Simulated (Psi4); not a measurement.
# CH3InN− ([In(CN)H3]-) at CCD/def2-SV(P) (density fitting, core potential, density fitting for correlation)

Aim: the energy change on altering one bond length of CH3InN− ([In(CN)H3]-) at CCD/def2-SV(P) (density fitting, core potential, density fitting for correlation), from 2 runs. 

Program for the calculation: Psi4 1.11.

10 further runs of the same task are left out: 5 that didn't finish, 5 set aside as unsound or not needed.

## Step 1: The system as given

The species is CH3InN− (6 atoms), meant as a singlet with charge -1. As SMILES, `[H][In-]([H])([H])[C]#N`. Geometry: a GFN1-xTB relaxation, a rough one for these elements and not checked as a minimum.

Bond lengths: In1–C2 2.222 Å, C2–N3 1.159 Å, In1–H4 1.740 Å, In1–H5 1.741 Å, In1–H6 1.740 Å. Angles: In1–C2–N3 179.4°, C2–In1–H4 105.4°, C2–In1–H5 105.6°, C2–In1–H6 105.4°, H4–In1–H5 113.3°, H4–In1–H6 113.2°, H5–In1–H6 113.0°.

## Step 2: A single-point energy at CCD/def2-SV(P) (density fitting, core potential, density fitting for correlation)

Contents of input.in:

```
memory 1.6 GB

molecule {
  -1 1
  In    -0.009600    -0.004360    -0.701830
  C      0.018130     0.016100     1.519490
  N      0.040890     0.017280     2.678670
  H      1.661990    -0.004740    -1.184060
  H     -0.861380     1.439180    -1.171740
  H     -0.850030    -1.463460    -1.140530
  symmetry c1
  no_reorient
  no_com
}

set basis def2-SV(P)
set scf_type df
set num_frozen_docc 6
set cc_type df

E, wfn = energy("ccd", return_wfn=True)
```

Run with:

```
psi4 -n 1 input.in input.out
```

input.out:

```text
[...]
    !!!  WARNING: ECP capability is in beta. Please check occupations closely.  !!!
[...]
  Running in c1 symmetry.
[...]
  Nuclear repulsion =   97.552920354073265
[...]
  Multiplicity = 1
[...]
  Nalpha       = 19
  Nbeta        = 19
[...]
    Number of basis functions: 60
[...]
   @DF-RHF iter   1:  -283.15021200664052   -2.11065e+00   4.73090e-03 DIIS/ADIIS
[...]
   @DF-RHF iter  12:  -283.19937979361964   -2.04636e-12   2.79576e-09 DIIS
[...]
    Orbital Energies [Eh]
    ---------------------
    Doubly Occupied:
       1A    -15.371773     2A    -11.057515     3A     -5.184603
       4A     -3.441804     5A     -3.439481     6A     -3.439474
       7A     -1.001242     8A     -0.835316     9A     -0.830090
      10A     -0.830064    11A     -0.822292    12A     -0.822272
      13A     -0.459519    14A     -0.377177    15A     -0.283934
      16A     -0.283910    17A     -0.283564    18A     -0.216545
      19A     -0.216203
[...]
  @DF-RHF Final Energy:  -283.19937979361964
   => Energetics <=
    Nuclear Repulsion Energy =             97.5529203540732652
    One-Electron Energy =                -663.1110504183443481
    Two-Electron Energy =                 282.3587502706513988
    Total Energy =                       -283.1993797936196415
[...]
 Multipole Moments:
 ------------------------------------------------------------------------------------
     Multipole            Electronic (a.u.)      Nuclear  (a.u.)        Total (a.u.)
 ------------------------------------------------------------------------------------
 L = 1.  Multiply by 2.5417464519 to convert [e a0] to [Debye]
 Dipole X            :         -0.2860140            0.2721017           -0.0139123
 Dipole Y            :         -0.1879351            0.1832656           -0.0046695
 Dipole Z            :        -19.2161486           18.2034861           -1.0126625
 Magnitude           :                                                    1.0127688
[...]
	DF-MP2 Total Energy (a.u.)         :  -283.56445634199247
[...]
```

Wall time 5.7 s (1 thread of Intel Xeon Platinum 8259CL at 2.50GHz (Skylake/Cascade Lake), shared host); peak memory 0.21 GiB.

## Step 3: The distorted shape

Contents of ch3inn.xyz:

```xyz
6
CH3InN
In    -0.094758     0.139961    -0.748810
C     -0.067028     0.160421     1.472510
N     -0.044268     0.161601     2.631690
H      1.576832     0.139581    -1.231040
H     -0.861380     1.439180    -1.171740
H     -0.935188    -1.319139    -1.187510
```

Contents of run.py:

```python
import psi4

psi4.set_memory('1600 MB')
psi4.set_num_threads(1)
psi4.set_output_file('output.dat', False)

with open('ch3inn.xyz') as f:
    atoms = ''.join(f.readlines()[2:])
geom = psi4.geometry('-1 1\n' + atoms + 'symmetry c1\nno_reorient\nno_com')

psi4.set_options({
    'basis': 'def2-SV(P)',
    'scf_type': 'df',
    'num_frozen_docc': 6,
    'cc_type': 'df',
})

energy_value = psi4.energy("ccd")
print('E =', round(energy_value, 9))
```

Run with:

```
python run.py
```

output.dat:

```text
[...]
    !!!  WARNING: ECP capability is in beta. Please check occupations closely.  !!!
[...]
  Running in c1 symmetry.
[...]
  Nuclear repulsion =   98.345762326838468
[...]
  Multiplicity = 1
[...]
  Nalpha       = 19
  Nbeta        = 19
[...]
    Number of basis functions: 60
[...]
   @DF-RHF iter   1:  -283.13708757488001   -2.05176e+00   4.77806e-03 DIIS/ADIIS
[...]
   @DF-RHF iter  12:  -283.18615874012431   -4.83169e-12   7.55123e-09 DIIS
[...]
    Orbital Energies [Eh]
    ---------------------
    Doubly Occupied:
       1A    -15.368723     2A    -11.054456     3A     -5.180851
       4A     -3.437785     5A     -3.436523     6A     -3.434981
       7A     -0.998476     8A     -0.834555     9A     -0.829536
      10A     -0.825855    11A     -0.818669    12A     -0.818534
      13A     -0.461190    14A     -0.378836    15A     -0.285099
      16A     -0.281328    17A     -0.281202    18A     -0.220347
      19A     -0.212792
[...]
  @DF-RHF Final Energy:  -283.18615874012431
   => Energetics <=
    Nuclear Repulsion Energy =             98.3457623268384680
    One-Electron Energy =                -664.7443653497408604
    Two-Electron Energy =                 283.2124442827781081
    Total Energy =                       -283.1861587401243128
[...]
 Multipole Moments:
 ------------------------------------------------------------------------------------
     Multipole            Electronic (a.u.)      Nuclear  (a.u.)        Total (a.u.)
 ------------------------------------------------------------------------------------
 L = 1.  Multiply by 2.5417464519 to convert [e a0] to [Debye]
 Dipole X            :          5.5639375           -5.5212090            0.0427284
 Dipole Y            :        -10.1023675           10.0014435           -0.1009240
 Dipole Z            :        -16.0020985           15.0074301           -0.9946684
 Magnitude           :                                                    1.0006881
[...]
	DF-MP2 Total Energy (a.u.)         :  -283.55156658358510
[...]
```

On the terminal:

```text
E = -283.570415973
```

It took 5.4 s on 1 thread of Intel Xeon Platinum 8259CL at 2.50GHz (Skylake/Cascade Lake), shared host; peak memory 0.21 GiB.

## Step 4: What came out

Level: CCD/def2-SV(P) (density fitting, core potential, density fitting for correlation), 6 core orbitals frozen.

| quantity | value |
| --- | --- |
| first shape: total energy | -283.58397 Eh |
| first shape: HOMO energy (Hartree–Fock orbitals) | -5.88 eV |
| first shape: LUMO energy (Hartree–Fock orbitals) | 7.26 eV |
| first shape: HOMO–LUMO gap (to an unbound level, set by the basis) | 13.14 eV |
| first shape: correlation energy (6 core orbitals frozen) | -384.6 mEh |
| distorted shape: total energy | -283.57042 Eh |
| distorted shape: HOMO energy (Hartree–Fock orbitals) | -5.79 eV |
| distorted shape: LUMO energy (Hartree–Fock orbitals) | 7.28 eV |
| distorted shape: HOMO–LUMO gap (to an unbound level, set by the basis) | 13.07 eV |
| distorted shape: correlation energy (6 core orbitals frozen) | -384.3 mEh |
| energy change with the In1–H5 bond shortened from 1.741 to 1.567 Å | 0.369 eV |

**Reading.** With the In1–H5 bond shortened from 1.741 to 1.567 Å the energy rises by 0.37 eV (35.6 kJ/mol). The first shape isn't relaxed at this level, so the change isn't measured from a minimum.
